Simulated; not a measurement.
# LiPbF3: lattice vibrations and screening

The task, for LiPbF3: find the equilibrium cell, relax to small forces and stress, get the zone-centre modes and read the electric field gradients at the nuclei.

Method: DFT PBE, scalar-relativistic, plane waves, PAW.

### 1 The structure to begin with

Symmetry: Pm-3m, No. 221, cubic system. Conventional cell: a = 3.985 Å, b = 3.985 Å, c = 3.985 Å, α = 90.00°, β = 90.00°, γ = 90.00°. Li (site symmetry m-3m) is surrounded by 12 F at 2.82 Å. Pb (site symmetry m-3m) is surrounded by 6 F at 1.99 Å. Around F (site symmetry 4/mmm) lie 2 Pb at 1.99 Å and 4 Li at 2.82 Å.

As a file:

```
CELL_PARAMETERS angstrom
3.98496 0.00000 0.00000
0.00000 3.98496 0.00000
0.00000 0.00000 3.98496
ATOMIC_POSITIONS crystal
Li 0.50000 0.50000 0.50000
Pb 0.00000 0.00000 0.00000
F 0.50000 0.00000 0.00000
F 0.00000 0.50000 0.00000
F 0.00000 0.00000 0.50000
```

The cell was made up by rule, so the compound may not exist in this form.

### 2 Quick check of gap, pressure and forces

input.yaml

```yaml
crystal:
  lattice:
    - [3.984957861, 0.0, 0.0]
    - [0.0, 3.984957861, 0.0]
    - [0.0, 0.0, 3.984957861]
  atoms:
    - { symbol: Li, position: [0.5, 0.5, 0.5] }
    - { symbol: Pb, position: [0.0, 0.0, 0.0] }
    - { symbol: F, position: [0.5, 0.0, 0.0] }
    - { symbol: F, position: [0.0, 0.5, 0.0] }
    - { symbol: F, position: [0.0, 0.0, 0.5] }
basis:
  ecutwfc: 420
kpoints:
  mp_grid: { grid: [4, 4, 4] }
hamiltonian:
  xc: pbe
scf:
  occupations: { method: gaussian, width: 0.1 }
output:
  forces: true
  stress: true
  eigenvalues: true
```

On the command line:

```
dft run input.yaml --threads 1 --pin off --max-ram 3072MiB --backend cpu --events-out ev --progress --plain --runs-dir out
```

The log of the run, shortened:

```text
[...]
SCF converged after 7 iterations
Free energy (F): -14531.518550 eV
[...]
E sigma→0 (E₀):  -14531.516142 eV
Entropy (-TS):   -0.004814 eV (-0.963 meV/atom)
Fermi energy:    11.575804 eV
[...]
--- Forces (eV/Å), atoms counted from 1 ---
  atom   1  Li     0.00000000    -0.00000000     0.00000000
  atom   2  Pb    -0.00000000    -0.00000000    -0.00000000
  atom   3  F     -0.00000000    -0.00000000     0.00000000
  atom   4  F      0.00000000    -0.00000000     0.00000000
  atom   5  F      0.00000000     0.00000000     0.00000000
[...]
--- Stress (GPa, compression-positive) ---
       72.148653       0.000000       0.000000
        0.000000      72.148653       0.000000
       -0.000000       0.000000      72.148653
  P = ⅓ Tr σ = 72.1487 GPa (721.487 kbar)
--- Band table (eV; the first three rows and the last of 10) ---
  k-point 0: bands = ["-39.2082", "-17.5938", "-17.0826", "-17.0826", "-7.2093", "-7.2093", "-7.2093", "-5.8998", "-5.8998", "-0.3960", "-0.3960", "-0.3960", "2.4428", "2.4428", "2.4428", "2.5555", "2.5555", "2.5555", "5.2502", "10.8994", "15.7621", "15.7621", "15.7621", "17.0930"]
[...]
```

Run time: 1.3 s. Hardware: 1 thread of Arm Neoverse V2, shared host; peak memory 0.29 GiB.

From the probe: pressure 72.1 GPa, largest force 0.00 eV/Å, gap on this mesh none (metal). With stress or forces this large, a rough relaxation on a coarse mesh goes ahead of the careful one.

### 3 Coarse relaxation

input.yaml, as its differences from that of step 2:

```diff
@@ -14,3 +14,3 @@
 kpoints:
-  mp_grid: { grid: [4, 4, 4] }
+  mp_grid: { grid: [6, 6, 6] }
 hamiltonian:
@@ -23 +23,6 @@
   eigenvalues: true
+relax:
+  adjacent_minimum: "off"
+  f_tol: 0.05
+  max_steps: 80
+  cell: { stress_tol: 0.5 }
```

On the command line:

```
dft run input.yaml --threads 1 --pin off --max-ram 3072MiB --backend cpu --events-out ev --progress --plain --runs-dir out
```

The log of the run:

```text
Warning: RAYON_NUM_THREADS=1 ignored (pool sized by the plan → 1); use --threads N
Engine: dft, aarch64-unknown-linux-gnu
Pseudopotentials: kind: paw
Pseudopotential: Li, paw, valence charge 3, recommended cutoff 420 eV (normal), Li.paw
Pseudopotential: Pb, paw, valence charge 14, recommended cutoff 420 eV (normal), Pb.paw
Pseudopotential: F, paw, valence charge 7, recommended cutoff 420 eV (normal), F.paw
Functional definition: PBE
  parameter kappa = 0.804
  parameter beta = 0.06672455060314922
  exchange = pbe_x(kappa = kappa, mu = beta*pi^2/3)
  correlation = pbe_c(beta = beta)
Crystal: 5 atoms, lattice volume = 63.281 Å³
Basis set: ecut = 420 eV, 1237 PW (Γ), exchange–correlation on 54×54×54 points (8 copies of the dense FFT grid, shifted against one another)
Bands: 24, of which v1, the nominal top of the filled ones, is band 19 counted from 1 (18 counted from 0)
Symmetry: 48 space group operations
Space group: Pm-3m (ITA 221), of the structure as read, at distance tolerance 4.0e-5 Å
k-points: 20 of 216
Non-local potential: Li, projectors of the file, l = 0: 3, l = 1: 2, l = 2: 1
Non-local potential: Pb, projectors of the file, l = 0: 2, l = 1: 2, l = 2: 2, l = 3: 2
Non-local potential: F, projectors of the file, l = 0: 2, l = 1: 2, l = 2: 1
PAW form: soft (Blöchl's): semilocal exchange-correlation on the pseudo side does not see the compensation charge
PAW one-centre angular grid: Li, 110 points (default); XC on 64 Gauss nodes
PAW one-centre angular grid: Pb, 590 points (default); XC on 64 Gauss nodes
PAW one-centre angular grid: F, 110 points (default); XC on 64 Gauss nodes
Initial density: superposition of atomic densities (neutral atoms: chi_scale 0, normalization atom), corrected by the library's trained network
Initial wavefunctions: pseudopotential atomic-orbital guess
Functional: x = pbe(κ = 0.804, μ = 0.2195149727645171), c = pbe(β = 0.06672455060314922)
SCF iter   1: F=—  HF=-14531.562945 eV  |F-HF|=—  |Δ(HF+E_count)|=         —  Δρ=9.86e-3  dr2=4.10e-2  ethr=1.77e-3  ⟨swp⟩=6.2  Hψ=2512  notcnv=0
preconditioner: auto → LDOS  [insulator: Δε(μ)=0.168 eV  Ē_g=15.286 eV  σ=0.100 eV  W_gap=0.59  n_scr=18 (ndim 8)  ℏωp=25.6 eV  f_vac=0.034  D(μ)=0.95/eV (n_scr^D=6)  ε∞_Penn≈3.8  β→1.0]
SCF iter   2: F=—  HF=-14531.548237 eV  |F-HF|=—  |Δ(HF+E_count)|=   1.47e-2  Δρ=2.12e-3  dr2=2.04e-3  ethr=1.08e-4  ⟨swp⟩=2.1  Hψ=803  notcnv=0  defer=8
SCF iter   3: F=—  HF=-14531.547910 eV  |F-HF|=—  |Δ(HF+E_count)|=   3.27e-4  Δρ=1.39e-3  dr2=6.97e-4  ethr=5.37e-6  ⟨swp⟩=2.6  Hψ=862  notcnv=0  defer=8
SCF iter   4: F=—  HF=-14531.547766 eV  |F-HF|=—  |Δ(HF+E_count)|=   1.44e-4  Δρ=1.20e-4  dr2=1.47e-5  ethr=1.84e-6  ⟨swp⟩=2.2  Hψ=721  notcnv=0  defer=8
SCF iter   5: F=—  HF=-14531.549322 eV  |F-HF|=—  |Δ(HF+E_count)|=   1.56e-3  Δρ=8.11e-5  dr2=3.48e-6  ethr=3.86e-8  ⟨swp⟩=2.6  Hψ=925  notcnv=0  defer=8
SCF iter   6: F=—  HF=-14531.549322 eV  |F-HF|=—  |Δ(HF+E_count)|=   6.95e-8  Δρ=1.66e-5  dr2=1.62e-7  ethr=9.15e-9  ⟨swp⟩=2.0  Hψ=761  notcnv=0  defer=8
SCF iter   7: F=-14531.549322 eV  HF=-14531.549322 eV  |F-HF|=2.11e-9  |Δ(HF+E_count)|=   3.54e-8  Δρ=2.80e-6  dr2=1.99e-9  ethr=2.63e-10  ⟨swp⟩=8.7  Hψ=2362  notcnv=0
SCF 1 converged in 7 iterations: F = -14531.549322 eV  dr2 = 1.99e-9
relax step   1: F+E_penalty+E_count = -14531.54932195 eV  Δ(F+E_penalty+E_count) = +0.000e0 eV  max|allowed force component| = 1.158e-29 eV/Å  Δτ_max = 0.0000 Å  P = +72.404 GPa  Ω = 63.281 Å³  (7 SCF iters, dr2 threshold 1.00e-7 eV, accepted)
Crystal: 5 atoms, lattice volume = 72.994 Å³
Basis set: ecut = 420 eV, 1365 PW (Γ), exchange–correlation on 54×54×54 points (8 copies of the dense FFT grid, shifted against one another)
Initial density: handed on by an earlier stage of this run
Initial wavefunctions: those handed on with the density
iter 1 solved again at ethr=2.27e-4 eV; its pass at ethr=3.10e-3 eV (dr2=8.61e-2 eV) is discarded
SCF iter   1: F=—  HF=-14534.859938 eV  |F-HF|=—  |Δ(HF+E_count)|=         —  Δρ=1.29e-2  dr2=8.39e-2  ethr=2.27e-4  ⟨swp⟩=1.1  Hψ=3166  notcnv=0
preconditioner: auto → Resta (q_TF=auto, 2.447 Å⁻¹)  ε∞=3.4  [insulator: Δε(μ)=0.213 eV  Ē_g=16.899 eV  σ=0.100 eV  W_gap=0.86  n_scr=18 (ndim 8)  ℏωp=26.1 eV  f_vac=0.156  D(μ)=0.31/eV (n_scr^D=0)  ε∞_Penn≈3.4]
SCF iter   2: F=—  HF=-14534.840241 eV  |F-HF|=—  |Δ(HF+E_count)|=   1.97e-2  Δρ=5.47e-3  dr2=2.73e-2  ethr=2.21e-4  ⟨swp⟩=2.9  Hψ=815  notcnv=0
SCF iter   3: F=—  HF=-14534.832694 eV  |F-HF|=—  |Δ(HF+E_count)|=   7.55e-3  Δρ=3.01e-3  dr2=4.75e-3  ethr=7.17e-5  ⟨swp⟩=2.9  Hψ=882  notcnv=0
SCF iter   4: F=—  HF=-14534.832077 eV  |F-HF|=—  |Δ(HF+E_count)|=   6.17e-4  Δρ=9.72e-4  dr2=9.15e-4  ethr=1.25e-5  ⟨swp⟩=2.0  Hψ=807  notcnv=0
SCF iter   5: F=—  HF=-14534.832085 eV  |F-HF|=—  |Δ(HF+E_count)|=   7.74e-6  Δρ=2.17e-4  dr2=5.33e-5  ethr=2.41e-6  ⟨swp⟩=2.1  Hψ=642  notcnv=0
SCF iter   6: F=—  HF=-14534.834448 eV  |F-HF|=—  |Δ(HF+E_count)|=   2.36e-3  Δρ=6.65e-5  dr2=1.47e-6  ethr=1.40e-7  ⟨swp⟩=2.0  Hψ=782  notcnv=0
SCF iter   7: F=-14534.834450 eV  HF=-14534.834450 eV  |F-HF|=1.83e-8  |Δ(HF+E_count)|=   1.40e-6  Δρ=8.92e-6  dr2=3.23e-8  ethr=1.32e-9  ⟨swp⟩=7.8  Hψ=2461  notcnv=0
SCF 2 converged in 7 iterations: F = -14534.834450 eV  dr2 = 3.23e-8
relax step   2: F+E_penalty+E_count = -14534.83444952 eV  Δ(F+E_penalty+E_count) = -3.285e0 eV  max|allowed force component| = 3.418e-30 eV/Å  Δτ_max = 0.0000 Å  P = +38.973 GPa  Ω = 72.994 Å³  energy of the carried Pulay correction = -2.645e-2 eV  (7 SCF iters, dr2 threshold 5.00e-7 eV, accepted)
Crystal: 5 atoms, lattice volume = 83.654 Å³
Basis set: ecut = 420 eV, 1647 PW (Γ), exchange–correlation on 54×54×54 points (8 copies of the dense FFT grid, shifted against one another)
iter 1 solved again at ethr=1.87e-4 eV; its pass at ethr=3.10e-3 eV (dr2=7.09e-2 eV) is discarded
SCF iter   1: F=—  HF=-14536.591823 eV  |F-HF|=—  |Δ(HF+E_count)|=         —  Δρ=1.06e-2  dr2=6.63e-2  ethr=1.87e-4  ⟨swp⟩=1.1  Hψ=3030  notcnv=0
preconditioner: auto → Resta (q_TF=auto, 2.392 Å⁻¹)  ε∞=3.3  [insulator: Δε(μ)=0.190 eV  Ē_g=16.063 eV  σ=0.100 eV  W_gap=0.76  n_scr=18 (ndim 8)  ℏωp=24.4 eV  f_vac=0.268  D(μ)=0.10/eV (n_scr^D=0)  ε∞_Penn≈3.3]
SCF iter   2: F=—  HF=-14536.571694 eV  |F-HF|=—  |Δ(HF+E_count)|=   2.01e-2  Δρ=4.40e-3  dr2=1.64e-2  ethr=1.74e-4  ⟨swp⟩=2.2  Hψ=789  notcnv=0
SCF iter   3: F=—  HF=-14536.566059 eV  |F-HF|=—  |Δ(HF+E_count)|=   5.64e-3  Δρ=1.89e-3  dr2=2.00e-3  ethr=4.32e-5  ⟨swp⟩=2.0  Hψ=784  notcnv=0
SCF iter   4: F=—  HF=-14536.565874 eV  |F-HF|=—  |Δ(HF+E_count)|=   1.84e-4  Δρ=7.44e-4  dr2=5.11e-4  ethr=5.27e-6  ⟨swp⟩=2.0  Hψ=848  notcnv=0
SCF iter   5: F=—  HF=-14536.565892 eV  |F-HF|=—  |Δ(HF+E_count)|=   1.77e-5  Δρ=1.62e-4  dr2=3.39e-5  ethr=1.34e-6  ⟨swp⟩=2.1  Hψ=744  notcnv=0
SCF iter   6: F=—  HF=-14536.568715 eV  |F-HF|=—  |Δ(HF+E_count)|=   2.82e-3  Δρ=5.64e-5  dr2=1.66e-6  ethr=8.93e-8  ⟨swp⟩=2.0  Hψ=858  notcnv=0
SCF iter   7: F=-14536.568716 eV  HF=-14536.568716 eV  |F-HF|=2.43e-8  |Δ(HF+E_count)|=   6.56e-7  Δρ=1.56e-5  dr2=6.60e-8  ethr=1.32e-9  ⟨swp⟩=7.1  Hψ=2404  notcnv=0
SCF 3 converged in 7 iterations: F = -14536.568716 eV  dr2 = 6.60e-8
relax step   3: F+E_penalty+E_count = -14536.56871591 eV  Δ(F+E_penalty+E_count) = -1.734e0 eV  max|allowed force component| = 7.875e-30 eV/Å  Δτ_max = 0.0000 Å  P = +15.157 GPa  Ω = 83.654 Å³  energy of the carried Pulay correction = -5.149e-2 eV  (7 SCF iters, dr2 threshold 5.00e-7 eV, accepted)
[... from here on, the SCF cycles and remarks between the steps are left out ...]
relax step   4: F+E_penalty+E_count = -14536.96057151 eV  Δ(F+E_penalty+E_count) = -3.919e-1 eV  max|allowed force component| = 5.412e-30 eV/Å  Δτ_max = 0.0000 Å  P = +0.646 GPa  Ω = 92.199 Å³  energy of the carried Pulay correction = -6.913e-2 eV  (6 SCF iters, dr2 threshold 5.00e-7 eV, accepted)
relax step   5: F+E_penalty+E_count = -14536.96059508 eV  Δ(F+E_penalty+E_count) = -2.357e-5 eV  max|allowed force component| = 8.756e-30 eV/Å  Δτ_max = 0.0000 Å  P = -0.003 GPa  Ω = 92.620 Å³  energy of the carried Pulay correction = -6.995e-2 eV  (5 SCF iters, dr2 threshold 5.00e-7 eV, accepted)
relax step   6: F+E_penalty+E_count = -14537.78571334 eV  Δ(F+E_penalty+E_count) = -8.251e-1 eV  max|allowed force component| = 2.246e-29 eV/Å  Δτ_max = 0.0000 Å  P = +10.856 GPa  Ω = 92.620 Å³  stress off target by 1.09e1 GPa  SCF on the basis re-selected at this cell (its energy is not comparable with the rows above)  (8 SCF iters)
relax step   7: F+E_penalty+E_count = -14538.11843369 eV  Δ(F+E_penalty+E_count) = -3.327e-1 eV  max|allowed force component| = 1.621e-29 eV/Å  Δτ_max = 0.0000 Å  P = +5.258 GPa  Ω = 99.875 Å³  energy of the carried Pulay correction = -2.478e-2 eV  (6 SCF iters, dr2 threshold 5.00e-7 eV, accepted)
relax step   8: F+E_penalty+E_count = -14538.21514378 eV  Δ(F+E_penalty+E_count) = -9.671e-2 eV  max|allowed force component| = 3.307e-30 eV/Å  Δτ_max = 0.0000 Å  P = +0.418 GPa  Ω = 107.797 Å³  energy of the carried Pulay correction = -6.630e-2 eV  (6 SCF iters, dr2 threshold 5.00e-7 eV, accepted)
relax step   9: F+E_penalty+E_count = -14538.30625119 eV  Δ(F+E_penalty+E_count) = -9.111e-2 eV  max|allowed force component| = 3.274e-30 eV/Å  Δτ_max = 0.0000 Å  P = +1.336 GPa  Ω = 107.797 Å³  stress off target by 1.34e0 GPa  SCF on the basis re-selected at this cell (its energy is not comparable with the rows above)  (6 SCF iters)
relax step  10: F+E_penalty+E_count = -14538.31331476 eV  Δ(F+E_penalty+E_count) = -7.064e-3 eV  max|allowed force component| = 7.438e-30 eV/Å  Δτ_max = 0.0000 Å  P = +0.366 GPa  Ω = 110.184 Å³  energy of the carried Pulay correction = -5.482e-3 eV  (6 SCF iters, dr2 threshold 5.00e-7 eV, accepted)
Basis set: ecut = 420 eV, 2109 PW (Γ), exchange–correlation on 72×72×72 points (8 copies of the dense FFT grid, shifted against one another)
iter 1 solved again at ethr=1.94e-8 eV; its pass at ethr=3.10e-3 eV (dr2=7.38e-6 eV) is discarded
SCF iter   1: F=—  HF=-14538.319065 eV  |F-HF|=—  |Δ(HF+E_count)|=         —  Δρ=1.87e-4  dr2=6.05e-6  ethr=1.94e-8  ⟨swp⟩=3.4  Hψ=3701  notcnv=0
preconditioner: auto → Resta (q_TF=auto, 2.285 Å⁻¹)  ε∞=3.0  [insulator: Δε(μ)=1.862 eV  Ē_g=14.963 eV  σ=0.100 eV  W_gap=1.00  n_scr=26 (ndim 8)  ℏωp=21.2 eV  f_vac=0.335  D(μ)=0.00/eV (n_scr^D=0)  ε∞_Penn≈3.0]
SCF iter   2: F=—  HF=-14538.318926 eV  |F-HF|=—  |Δ(HF+E_count)|=   1.39e-4  Δρ=8.01e-5  dr2=2.09e-6  ethr=1.59e-8  ⟨swp⟩=2.0  Hψ=840  notcnv=0
SCF iter   3: F=—  HF=-14538.318933 eV  |F-HF|=—  |Δ(HF+E_count)|=   7.32e-6  Δρ=4.09e-5  dr2=2.30e-7  ethr=5.49e-9  ⟨swp⟩=2.0  Hψ=639  notcnv=0
SCF iter   4: F=-14538.318935 eV  HF=-14538.318935 eV  |F-HF|=2.47e-9  |Δ(HF+E_count)|=   2.24e-6  Δρ=1.48e-6  dr2=2.04e-9  ethr=1.32e-11  ⟨swp⟩=4.5  Hψ=2340  notcnv=0
SCF 11 converged in 4 iterations: F = -14538.318935 eV  dr2 = 2.04e-9
relax step  11: F+E_penalty+E_count = -14538.31893522 eV  Δ(F+E_penalty+E_count) = -5.620e-3 eV  max|allowed force component| = 5.246e-30 eV/Å  Δτ_max = 0.0000 Å  P = +0.393 GPa  Ω = 110.184 Å³  stress off target by 3.93e-1 GPa  SCF on the basis re-selected at this cell (its energy is not comparable with the rows above)  (4 SCF iters)
basis re-selected at this cell: Δ(F+E_penalty+E_count) = -5.620e-3 eV, ΔP = +0.027 GPa vs the last step (what re-selecting the basis moved, of the pressure what is left beyond the Pulay correction that the steps carried, after the strain that the cell walked since its last selection, with what the two solves' SCF thresholds leave and, on support functions, any second-order correction that the steps lacked; it is no measure of the basis error at this ecutwfc). The dense FFT grid was sized anew with the basis: this SCF ran on 36×36×36 points, the steps before it on 32×32×32, so part of this shift can come from that change (see relax.cell in the input reference). This SCF's stress stands 3.93e-1 GPa from its target on what of the cell is left free (relax.cell.stress_tol is 5.00e-1 GPa) and its largest allowed force component is 5.25e-30 eV/Å (relax.f_tol is 5.00e-2 eV/Å): within both
SCF converged after 4 iterations
Free energy (F): -14538.318935 eV
Harris-Foulkes:  -14538.318935 eV  (|F-HF|=2.47e-9)
Internal energy: -14538.318935 eV  (E = F + TS)
E sigma→0 (E₀):  -14538.318935 eV
Fermi energy:    3.981156 eV
--- Per-component energies (eV) ---
  E_band       = -364.205558
  E_kinetic    = 924.780437
  E_local      = -4068.868693  (includes V_loc(G=0)·N_el)
  E_nonlocal   = 537.004384
  E_hartree    = 1617.528677
  E_xc         = -471.698551
  E_vxc        = -453.570928  (∫ρ·V_xc dr)
  E_paw        = -11023.857761  (= ΣΔE_a)
  E_vpaw       = -538.614662  (= ΣTr[D̂ρ^β])
  E_aug_tail   = 0.006214  (compensation charges beyond the density's cutoff)
  E_ewald      = -2053.213642
  E_smearing   = -0.000000  (= −TS)
  E_closure    = -0.000000  (closes the sum)
  Σ components = -14538.318935   (vs F -14538.318935, Δ=0.00e0)
--- Forces (eV/Å), atoms counted from 1 ---
  atom   1  Li    -0.00000000    -0.00000000    -0.00000000
  atom   2  Pb     0.00000000    -0.00000000    -0.00000000
  atom   3  F      0.00000000     0.00000000     0.00000000
  atom   4  F      0.00000000    -0.00000000    -0.00000000
  atom   5  F      0.00000000    -0.00000000     0.00000000
  max |Σ_I F_I| component: 6.59e-30 eV/Å
--- Stress (GPa, compression-positive) ---
        0.393235       0.000000      -0.000000
        0.000000       0.393235       0.000000
       -0.000000       0.000000       0.393235
  P = ⅓ Tr σ = 0.3932 GPa (3.932 kbar)
--- Band table (eV; the first three rows and the last of 20) ---
  k-point 0: bands = ["-46.2869", "-19.6662", "-19.5209", "-19.5209", "-12.9574", "-12.9574", "-12.9574", "-12.6953", "-12.6953", "-2.8333", "-2.4546", "-2.4546", "-2.4546", "-0.7916", "-0.7916", "-0.7916", "-0.7374", "-0.7374", "-0.7374", "4.9119", "8.3824", "8.3824", "8.3824", "10.8024"]
  k-point 1: bands = ["-46.2869", "-19.6514", "-19.5207", "-19.5129", "-12.9597", "-12.9597", "-12.9573", "-12.7610", "-12.6952", "-3.6045", "-2.4259", "-2.4259", "-1.6125", "-0.7943", "-0.7943", "-0.7529", "-0.7450", "-0.7450", "-0.5758", "5.0396", "7.7837", "8.4399", "8.4399", "10.4291"]
  k-point 2: bands = ["-46.2869", "-19.6266", "-19.5202", "-19.4911", "-12.9642", "-12.9642", "-12.9572", "-12.8926", "-12.6952", "-4.1746", "-2.3663", "-2.3663", "-1.3045", "-0.8072", "-0.8072", "-0.7830", "-0.7543", "-0.7543", "0.3691", "5.2160", "7.0483", "8.6332", "8.6332", "9.5004"]
  k-point 19: bands = ["-46.2869", "-19.4746", "-19.4746", "-19.4746", "-13.0682", "-13.0682", "-12.9759", "-12.9759", "-12.9759", "-6.0409", "-1.2836", "-1.2836", "-1.2836", "-0.7498", "-0.7498", "-0.4573", "-0.4573", "-0.4573", "3.0504", "6.3737", "6.3737", "6.3737", "6.6696", "7.9001"]
--- Relaxed structure (8 steps of the walk, 8 accepted, 3 SCFs on fresh bases) ---
  F+E_penalty+E_count = -14538.31893522 eV   max|allowed force component| = 5.246e-30 eV/Å   (the final SCF, on the basis selected at the relaxed cell)
  cell:  # Å, volume = 110.1843 Å³
    - [4.794094087440224, -6.799937027604724e-33, -1.9259299443872355e-33]
    - [-1.084438991081792e-32, 4.794094087440224, 1.5407439555097887e-33]
    - [-3.8197610563680175e-33, 1.5407439555097887e-33, 4.794094087440224]
  atoms:
    - { symbol: Li, position: [0.5, 0.5, 0.5] }
    - { symbol: Pb, position: [-2.0766794826877033e-36, 9.31359283112776e-37, -2.2025388370588345e-38] }
    - { symbol: F, position: [0.5, 6.79640558359484e-37, -1.4788475102102435e-37] }
    - { symbol: F, position: [-2.076679483244103e-36, 0.5, -2.7374411360301287e-37] }
    - { symbol: F, position: [-2.5801169336480064e-36, 5.537811953968083e-37, 0.5] }
```

It took 29 s on 1 thread of Arm Neoverse V2, shared host; peak memory 0.38 GiB.

The steps of the relaxation:

```
step  energy from step 1 (eV/cell)  largest force component (eV/Å)  pressure (GPa)  volume (Å³)
   1                        0.0000                          0.0000           72.40        63.28
   2                       -3.2851                          0.0000           38.97        72.99
   3                       -5.0194                          0.0000           15.16        83.65
   4                       -5.4112                          0.0000            0.65        92.20
   5                       -5.4113                          0.0000            0.00        92.62
   6                       -6.2364                          0.0000           10.86        92.62
   7                       -6.5691                          0.0000            5.26        99.88
   8                       -6.6658                          0.0000            0.42       107.80
   9                       -6.7569                          0.0000            1.34       107.80
  10                       -6.7640                          0.0000            0.37       110.18
  11                       -6.7696                          0.0000            0.39       110.18
```

Step 1 is the start. Steps 6, 9, 11 each repeat the geometry before them on a plane-wave basis chosen anew, so the energy can jump there without any move.

|  | before | after | change |
| --- | --- | --- | --- |
| a (Å) | 3.985 | 4.794 | +20.3 % |
| b (Å) | 3.985 | 4.794 | +20.3 % |
| c (Å) | 3.985 | 4.794 | +20.3 % |
| volume (Å³/atom) | 12.66 | 22.04 | +74.1 % |
| shortest distance (Å) | 1.992 | 2.397 | +20.3 % |
| space group (0.01 Å) | Pm-3m | Pm-3m | same |

Forces and stress were held to the start's 48 operations: a distortion of lower symmetry was not tested.

(Part 1 of 4 ends here.)
